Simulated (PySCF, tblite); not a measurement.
**C₃H₆OSr (+2), an ion with solvent molecules: infrared bands, NMR shifts, interaction energy and spin-spin couplings**

Wanted: the infrared bands, NMR shifts, interaction energy and spin-spin couplings for `[Sr+2]` with `CC(C)=O`.

Computed with tblite 0.8.0 and PySCF 2.14.0; each step states its level. No surroundings beyond the atoms listed, unless a continuum is named. Atoms count from 0, parts from 1.

## 1. Starting point

11 atoms, charge 2, multiplicity 1; geometry: rigid parts in contact. Parts: 1 = atom 0, `[Sr+2]`, charge 2; 2 = atoms 1–10, `CC(C)=O`, charge 0.

## 2. Bringing the parts together with GFN1-xTB

Job settings and geometry (Å):

```
{"job": {"kind": "dock", "xc": "GFN1-xTB", "basis": "xTB"}, "charge": 2, "multiplicity": 1, "parts": [{"atoms": "0-0", "charge": 2, "multiplicity": 1}, {"atoms": "1-10", "charge": 0, "multiplicity": 1}]}
Sr     0.000000     0.000000     0.000000
C      0.476175    -1.246914    -3.451160
C      0.138918    -2.532817    -4.170353
C      0.286386    -2.486805    -5.673923
O     -0.218309    -3.519760    -3.589007
H      0.097628    -0.382885    -3.993722
H      1.561706    -1.167544    -3.389875
H      0.066682    -1.269158    -2.443278
H      0.290278    -3.498113    -6.075670
H     -0.565634    -1.945165    -6.085062
H      1.196505    -1.963501    -5.960569
```

Method: GFN1-xTB search for minima from random contacts, gas phase.

Launch:

```sh
> OMP_NUM_THREADS=1 python cluster_run.py task.json out
```

One launch serves the whole session: the jobs run in the order shown.

Standard output:

```text
step      E/eV     max force
  0    -375.73511    1.901
  1    -375.73201    2.672
  2    -375.76804    0.215
  3    -375.77117    0.188
  4    -375.77773    0.196
  5    -375.78044    0.219
  6    -375.78947    0.248
  7    -375.79603    0.223
  8    -375.80209    0.317
  9    -375.80772    0.373
 10    -375.81988    0.430
 11    -375.83971    0.543
 12    -375.86268    0.558
 13    -375.90131    0.444
 14    -375.91726    0.361
 15    -375.92783    0.315
 16    -375.93974    0.348
 17    -375.95236    0.390
 18    -375.98496    0.656
 19    -376.02223    0.848
 20    -376.06017    1.221
 21    -376.09541    1.673
 22    -376.12272    2.167
 23    -376.13711    2.657
 24    -376.14910    2.452
 25    -376.16856    2.514
 26    -376.18583    2.435
 27    -376.23228    2.242
 28    -376.26875    1.885
 29    -376.31289    1.986
 30    -376.36370    1.741
 31    -376.45634    1.539
 32    -376.62983    2.464
 33    -376.74424    2.420
 34    -376.82825    2.071
 35    -376.91258    1.089
 36    -376.96721    0.797
 37    -377.02198    0.993
 38    -377.10016    1.082
 39    -377.17821    0.936
 40    -377.22785    0.710
 41    -377.25651    0.871
 42    -377.28220    0.912
 43    -377.31478    0.947
 44    -377.34703    0.721
 45    -377.37567    0.519
 46    -377.40057    0.628
 47    -377.42150    0.544
 48    -377.44093    0.448
 49    -377.47023    0.494
 50    -377.49529    0.720
 51    -377.51792    0.951
 52    -377.55147    1.065
 53    -377.59264    0.908
 54    -377.62453    0.673
 55    -377.63897    0.582
 56    -377.64578    0.698
 57    -377.66082    0.470
 58    -377.67007    0.332
 59    -377.67964    0.337
 60    -377.68660    0.301
 61    -377.69533    0.244
 62    -377.70109    0.206
 63    -377.70459    0.143
 64    -377.70705    0.188
 65    -377.70953    0.163
 66    -377.71238    0.129
 67    -377.71544    0.132
 68    -377.71773    0.127
 69    -377.71904    0.109
 70    -377.71996    0.110
 71    -377.72085    0.093
 72    -377.72162    0.072
 73    -377.72210    0.057
 74    -377.72237    0.046
 75    -377.72258    0.043
 76    -377.72277    0.038
 77    -377.72294    0.040
 78    -377.72306    0.035
 79    -377.72314    0.028
 80    -377.72322    0.021
 81    -377.72330    0.022
 82    -377.72345    0.029
 83    -377.72364    0.042
 84    -377.72387    0.051
 85    -377.72413    0.046
 86    -377.72449    0.049
 87    -377.72512    0.064
 88    -377.72633    0.094
 89    -377.72810    0.143
 90    -377.73017    0.127
 91    -377.73219    0.115
 92    -377.73369    0.135
 93    -377.73495    0.120
 94    -377.73027    0.440
 95    -377.73716    0.119
 96    -377.73825    0.097
 97    -377.73911    0.248
 98    -377.74041    0.030
 99    -377.74077    0.053
100    -377.74125    0.141
101    -377.74168    0.086
102    -377.74244    0.038
103    -377.74320    0.036
104    -377.74342    0.048
105    -377.74354    0.015

distinct minima (kcal/mol above the one taken): 0.00
binding energy -125.632 kcal/mol
```

The steps of the relaxation:

```
step  energy from step 0 (eV)  largest force (eV/Å)
   0                   0.0000                1.9010
   4                  -0.0426                0.1966
   8                  -0.0670                0.3162
  12                  -0.1276                0.5574
  16                  -0.2046                0.3476
  20                  -0.3251                1.2210
  24                  -0.4140                2.4528
  28                  -0.5336                1.8845
  32                  -0.8947                2.4639
  36                  -1.2321                0.7972
  40                  -1.4927                0.7103
  44                  -1.6119                0.7209
  48                  -1.7058                0.4477
  52                  -1.8164                1.0657
  56                  -1.9107                0.6978
  60                  -1.9515                0.3018
  64                  -1.9719                0.1886
  68                  -1.9826                0.1267
  72                  -1.9865                0.0721
  76                  -1.9877                0.0386
  80                  -1.9881                0.0212
  84                  -1.9888                0.0511
  88                  -1.9912                0.0939
  92                  -1.9986                0.1341
  96                  -2.0031                0.0971
 100                  -2.0061                0.1410
 104                  -2.0083                0.0482
 105                  -2.0084                0.0146
```

Distances of close pairs at the start and the end, largest changes first:

```
  bond  before (Å)  after (Å)  change (Å)
Sr0–O4       5.032      2.125      -2.907
Sr0–H7       2.754      4.067      +1.313
 C2–O4       1.200      1.259      +0.059
 C1–C2       1.511      1.472      -0.039
 C2–C3       1.511      1.473      -0.039
 C3–H9       1.090      1.095      +0.005
 C1–H6       1.090      1.095      +0.005
 C1–H7       1.088      1.091      +0.002
```

Bonds that formed: Sr0–O4.

Contacts between the parts in the structure taken on (a selection, picked against the atoms' radii; other short pairs can be missing):

```
   atoms  distance (Å)  kind (by distance and angle)  angle (°)
Sr0···O4          2.12              bonding distance          –
Sr0···C2          3.38  inside the van der Waals sum          –
```

## 3. Infrared spectrum: GFN1-xTB

Job settings and geometry (Å):

```
{"job": {"kind": "ir", "xc": "GFN1-xTB", "basis": "xTB"}, "charge": 2, "multiplicity": 1, "parts": [{"atoms": "0-0", "charge": 2, "multiplicity": 1}, {"atoms": "1-10", "charge": 0, "multiplicity": 1}]}
Sr    -0.894453    -3.605022    -1.180516
C      0.765817    -0.565447    -3.749825
C      0.232138    -1.929714    -3.896423
C      0.183933    -2.563970    -5.224820
O     -0.187707    -2.553095    -2.886050
H      0.414718     0.081628    -4.554307
H      1.855472    -0.618316    -3.841869
H      0.517668    -0.141303    -2.776206
H      0.062819    -3.645001    -5.146121
H     -0.682481    -2.156994    -5.756502
H      1.062410    -2.315427    -5.819979
```

Level: GFN1-xTB harmonic vibrations, gas phase.

Standard output:

```text
mode    cm-1     km/mol
  1      79.6      7.98
  2      96.5     16.06
  3     100.3      5.07
  4     146.9     30.90
  5     230.8      6.38
  6     411.2      3.16
  7     461.2      2.18
  8     528.4     36.59
  9     803.0      1.10
 10     880.4      0.31
 11     927.6      9.80
 12    1014.3    116.25
 13    1039.4      0.43
 14    1259.3     46.03
 15    1301.4    162.83
 16    1303.0    219.28
 17    1363.2     52.54
 18    1369.5     30.06
 19    1383.8     24.48
 20    1398.1     91.08
 21    1531.8    444.82
 22    2987.0     31.17
 23    2989.6     22.22
 24    3036.8      7.22
 25    3039.4     16.91
 26    3073.0      7.54
 27    3077.5      9.38
```

The strongest bands and the atoms that carry them:

```
cm⁻¹  km/mol                                atoms
1014   116.2   C2 31 %, H9 11 %, H6 11 %, C3 10 %
1301   162.8            H6 27 %, H5 27 %, C1 16 %
1303   219.3           H9 26 %, H10 23 %, C3 17 %
1363    52.5   H9 25 %, H8 22 %, H7 20 %, H6 18 %
1398    91.1  H10 25 %, H8 21 %, H5 18 %, H7 14 %
1532   444.8                     C2 60 %, O4 29 %
```

Strongest bands of the parts alone (cm⁻¹, km/mol): part 2: 1205 (163), 1342 (126), 1820 (397). Tight-binding stretches of bonds to Ge, As and heavier atoms can be hundreds of cm⁻¹ off.

On forming the cluster at 298.15 K and 1 atm (harmonic, kcal/mol): zero-point energy -0.43, all enthalpy terms beyond the electronic energy -0.75, −TΔS +7.12.

## 4. Optimising the geometry at PBE0-D3(BJ)/def2-SVP

Job settings and geometry (Å):

```
{"job": {"xc": "PBE0", "basis": "def2-SVP", "d3": "d3bj", "grid": 2, "kind": "geom", "shake": 0.01}, "charge": 2, "multiplicity": 1, "parts": [{"atoms": "0-0", "charge": 2, "multiplicity": 1}, {"atoms": "1-10", "charge": 0, "multiplicity": 1}]}
Sr    -0.874044    -3.630579    -1.176335
C      0.760140    -0.569974    -3.751981
C      0.211938    -1.932033    -3.905075
C      0.217163    -2.561713    -5.228346
O     -0.190520    -2.559775    -2.896601
H      0.410810     0.086447    -4.556693
H      1.865050    -0.620314    -3.841626
H      0.533126    -0.135852    -2.781259
H      0.060991    -3.639596    -5.126771
H     -0.685177    -2.159429    -5.746479
H      1.053546    -2.318344    -5.811153
```

Standard output:

```text
step   0  E = -222.97189074  max force = 0.045498
step   1  E = -222.97674270  max force = 0.012338
step   2  E = -222.97809227  max force = 0.003640
step   3  E = -222.97802316  max force = 0.003121
step   4  E = -222.97817489  max force = 0.001044
step   5  E = -222.97818445  max force = 0.000235
optimisation converged
```

Wall time 1.9 min (1 thread of Intel Xeon at 2.50GHz, shared host); peak memory 0.55 GiB.

Along the way: (the energy doesn't fall at every step)

```
step  energy from step 0 (eV)  largest force component (eV/Å)
   0                   0.0000                          2.3396
   1                  -0.1320                          0.6344
   2                  -0.1688                          0.1872
   3                  -0.1669                          0.1605
   4                  -0.1710                          0.0537
   5                  -0.1713                          0.0121
```

Distances of close pairs at the start and the end, largest changes first:

```
  bond  before (Å)  after (Å)  change (Å)
Sr0–O4       2.138      2.255      +0.116
C3–H10       1.048      1.101      +0.053
 C1–H7       1.087      1.097      +0.009
 C2–C3       1.465      1.475      +0.009
 C3–H9       1.116      1.108      -0.008
 C1–H5       1.096      1.101      +0.006
 C2–O4       1.254      1.260      +0.005
 C3–H8       1.094      1.097      +0.003
```

The next job starts from the end point, and lists it.

```
                         at the end point                value
  point group (found at 0.08 Å tolerance)                   C2
rotational constants (GHz, main isotopes)  8.639, 1.021, 0.923
```

Contacts at the end point (a selection, picked against the atoms' radii; other short pairs can be missing):

```
   atoms  distance (Å)  kind (by distance and angle)  angle (°)
Sr0···O4          2.25              bonding distance          –
```

Against the parts relaxed at this level the binding energy is -82.24 kcal/mol, without counterpoise.

## 5. Shielding tensors: PBE0/def2-SVP+pcSseg-1

Job settings and geometry (Å):

```
{"job": {"kind": "nmr", "xc": "PBE0", "basis": {"default": "pcSseg-1", "Sr": "def2-SVP"}}, "charge": 2, "multiplicity": 1, "parts": [{"atoms": "0-0", "charge": 2, "multiplicity": 1}, {"atoms": "1-10", "charge": 0, "multiplicity": 1}]}
Sr    -0.846571    -3.708168    -1.057079
C      0.774262    -0.573835    -3.745984
C      0.243924    -1.941423    -3.892315
C      0.168995    -2.562632    -5.227512
O     -0.146914    -2.578714    -2.878588
H      0.439204     0.071458    -4.573226
H      1.875110    -0.634309    -3.853409
H      0.536924    -0.125471    -2.773811
H      0.055661    -3.652653    -5.183149
H     -0.717866    -2.135440    -5.736045
H      1.029197    -2.276791    -5.851897
```

Level: GIAO PBE0/pcSseg-1 Sr:def2-SVP NMR shielding, scalar relativity only through core potentials, gas phase.

Standard output:

```text
coarse grid: 43640 points
cycle   1  E = -222.2928003988  dE = -1.014e+01  |g| = 1.661e+00  |ddm| = 4.176e+00
cycle   2  E = -221.5565314240  dE =  7.363e-01  |g| = 2.379e+00  |ddm| = 3.748e+00
cycle   3  E = -222.9083476363  dE = -1.352e+00  |g| = 9.523e-01  |ddm| = 2.468e+00
cycle   4  E = -223.0802478871  dE = -1.719e-01  |g| = 1.475e-01  |ddm| = 7.266e-01
cycle   5  E = -223.0843548091  dE = -4.107e-03  |g| = 9.408e-02  |ddm| = 2.319e-01
cycle   6  E = -223.0864798349  dE = -2.125e-03  |g| = 1.147e-02  |ddm| = 6.962e-02
cycle   7  E = -223.0865009052  dE = -2.107e-05  |g| = 6.818e-03  |ddm| = 1.405e-02
cycle   8  E = -223.0865117328  dE = -1.083e-05  |g| = 1.070e-03  |ddm| = 5.302e-03
cycle   9  E = -223.0865119663  dE = -2.334e-07  |g| = 9.090e-05  |ddm| = 1.073e-03
final grid: 91112 points
cycle  10  E = -223.0865887327  dE = -1.149e-07  |g| = 9.727e-05  |ddm| = 1.149e-03
cycle  11  E = -223.0865887326  dE =  1.854e-10  |g| = 1.056e-04  |ddm| = 1.816e-04
cycle  12  E = -223.0865887347  dE = -2.169e-09  |g| = 3.113e-05  |ddm| = 8.411e-05
cycle  13  E = -223.0865887349  dE = -1.479e-10  |g| = 1.036e-05  |ddm| = 2.463e-05
converged SCF energy = -223.0865887349

GIAO shielding tensors (ppm)
atom      isotropic    diamagn.    paramagn.     s11        s22        s33       span
  0 Sr         nan         nan         nan        nan        nan        nan        nan
  1 C      145.238     254.949    -109.711    109.843    139.247    186.624     76.781
  2 C      -80.433     249.696    -330.129   -248.535    -90.202     97.437    345.972
  3 C      145.515     244.920     -99.405    110.498    139.593    186.455     75.957
  4 O     -142.017     403.582    -545.600   -288.960   -261.731    124.639    413.599
  5 H       27.211      29.298      -2.087     24.104     26.769     30.760      6.656
  6 H       27.687      29.246      -1.558     24.826     26.058     32.178      7.352
  7 H       28.633      37.117      -8.485     24.827     27.717     33.354      8.527
  8 H       28.607      21.589       7.018     24.803     27.681     33.338      8.535
  9 H       27.751      20.662       7.089     24.894     26.058     32.302      7.408
 10 H       27.217      19.371       7.846     24.070     26.841     30.742      6.672

== part 1 alone, relaxed ==
coarse grid: 8088 points
cycle   1  E = -29.3739100941  dE = -1.040e+01  |g| = 1.479e+00  |ddm| = 3.145e+00
cycle   2  E = -30.0399579128  dE = -6.660e-01  |g| = 2.093e-01  |ddm| = 2.465e+00
cycle   3  E = -30.0559555650  dE = -1.600e-02  |g| = 1.011e-02  |ddm| = 4.095e-01
cycle   4  E = -30.0559912921  dE = -3.573e-05  |g| = 9.698e-05  |ddm| = 1.956e-02
cycle   5  E = -30.0559912956  dE = -3.498e-09  |g| = 1.692e-06  |ddm| = 1.844e-04
final grid: 14048 points
cycle   6  E = -30.0559913126  dE = -1.315e-12  |g| = 2.263e-07  |ddm| = 3.898e-06
converged SCF energy = -30.0559913126

GIAO shielding tensors (ppm)
atom      isotropic    diamagn.    paramagn.     s11        s22        s33       span
  0 Sr         nan         nan         nan        nan        nan        nan        nan

== part 2 alone, relaxed ==
coarse grid: 8064 points
cycle   1  E = -192.7487903123  dE =  3.793e-01  |g| = 7.782e-01  |ddm| = 2.596e+00
cycle   2  E = -192.3895658608  dE =  3.592e-01  |g| = 1.569e+00  |ddm| = 2.481e+00
cycle   3  E = -192.8671196191  dE = -4.776e-01  |g| = 1.517e-01  |ddm| = 1.946e+00
cycle   4  E = -192.8722949195  dE = -5.175e-03  |g| = 4.773e-02  |ddm| = 1.358e-01
cycle   5  E = -192.8728187382  dE = -5.238e-04  |g| = 5.801e-03  |ddm| = 3.593e-02
cycle   6  E = -192.8728244986  dE = -5.760e-06  |g| = 2.067e-03  |ddm| = 4.217e-03
final grid: 77064 points
cycle   7  E = -192.9074144486  dE =  1.697e-06  |g| = 1.308e-02  |ddm| = 1.695e-02
cycle   8  E = -192.9073218552  dE =  9.259e-05  |g| = 2.582e-02  |ddm| = 2.812e-02
cycle   9  E = -192.9074465632  dE = -1.247e-04  |g| = 1.676e-03  |ddm| = 1.974e-02
cycle  10  E = -192.9074471624  dE = -5.992e-07  |g| = 1.214e-04  |ddm| = 1.073e-03
cycle  11  E = -192.9074471658  dE = -3.401e-09  |g| = 2.572e-05  |ddm| = 1.860e-04
cycle  12  E = -192.9074471660  dE = -1.654e-10  |g| = 7.733e-06  |ddm| = 4.225e-05
converged SCF energy = -192.9074471660

GIAO shielding tensors (ppm)
atom      isotropic    diamagn.    paramagn.     s11        s22        s33       span
  0 C      153.207     252.681     -99.474    133.812    135.218    190.591     56.779
  1 C      -21.766     247.728    -269.494   -109.953    -58.166    102.820    212.773
  2 C      153.232     252.679     -99.447    133.923    135.196    190.578     56.655
  3 O     -371.307     399.488    -770.795   -975.395   -443.050    304.524   1279.919
  4 H       29.116      30.220      -1.104     26.257     29.015     32.078      5.822
  5 H       29.171      29.951      -0.781     26.416     28.654     32.441      6.025
  6 H       29.414      29.514      -0.100     26.378     27.671     34.192      7.815
  7 H       29.413      29.510      -0.097     26.376     27.674     34.189      7.813
  8 H       29.172      29.942      -0.770     26.431     28.625     32.460      6.029
  9 H       29.119      30.228      -1.109     26.245     29.042     32.069      5.824
```

Run time: 42 s. Hardware: 1 thread of Intel Xeon at 2.50GHz, shared host; peak memory 0.63 GiB.

Shifts follow as δ = σ(reference) − σ, with reference shieldings (ppm) from runs at the same level and on the same kind of geometry: ¹H TMS 31.27, ¹³C TMS 184.4, ¹⁷O H2O 334.6. The references are single molecules in the gas phase, so shifts against H2O, NH3, PH3, H3PO4 or CFCl3 are not on the usual liquid scales and can be off by tens of ppm. Atoms listed in one row are averaged.

```
  atoms                       environment  σ (ppm)  δ (ppm)
     C2           carbon bonded to 2 C, O    -80.4    264.8
 C1, C3           carbon bonded to C, 3 H    145.4     39.0
H5, H10  hydrogen on a carbon bonded to C    27.21     4.05
 H6, H9  hydrogen on a carbon bonded to C    27.72     3.55
 H7, H8  hydrogen on a carbon bonded to C    28.62     2.65
     O4            oxygen bonded to C, Sr   -142.0    476.6
```

Atoms past Kr carry core potentials, so their printed shieldings have no meaning and are left out of the table.

Charges from the same density, by scheme (e):

```
 atoms  Mulliken  ESP fit
   Sr0      1.73     1.82
C1, C3     -0.27    -0.52
    C2      0.23     0.77
    O4     -0.64    -0.77
```

Mayer bond orders: C1–C2 1.10, C2–C3 1.10, C2–O4 1.40, Sr0–O4 0.45.

With diffuse functions Mulliken charges and Mayer bond orders lose their meaning; the other schemes are steadier.

What binding changes (parts relaxed alone, same level, their own basis):

```
atom  σ alone (ppm)  σ in the cluster  shift on binding (ppm)
  O4        -371.31           -142.02                 -229.29
  C2         -21.77            -80.43                  +58.67
  C1         153.21            145.24                   +7.97
  C3         153.23            145.52                   +7.72
  H8          29.41             28.61                   +0.81
  H5          29.12             27.21                   +1.91
 H10          29.12             27.22                   +1.90
  H6          29.17             27.69                   +1.48
  H9          29.17             27.75                   +1.42
```

[end of part 1 of 3]
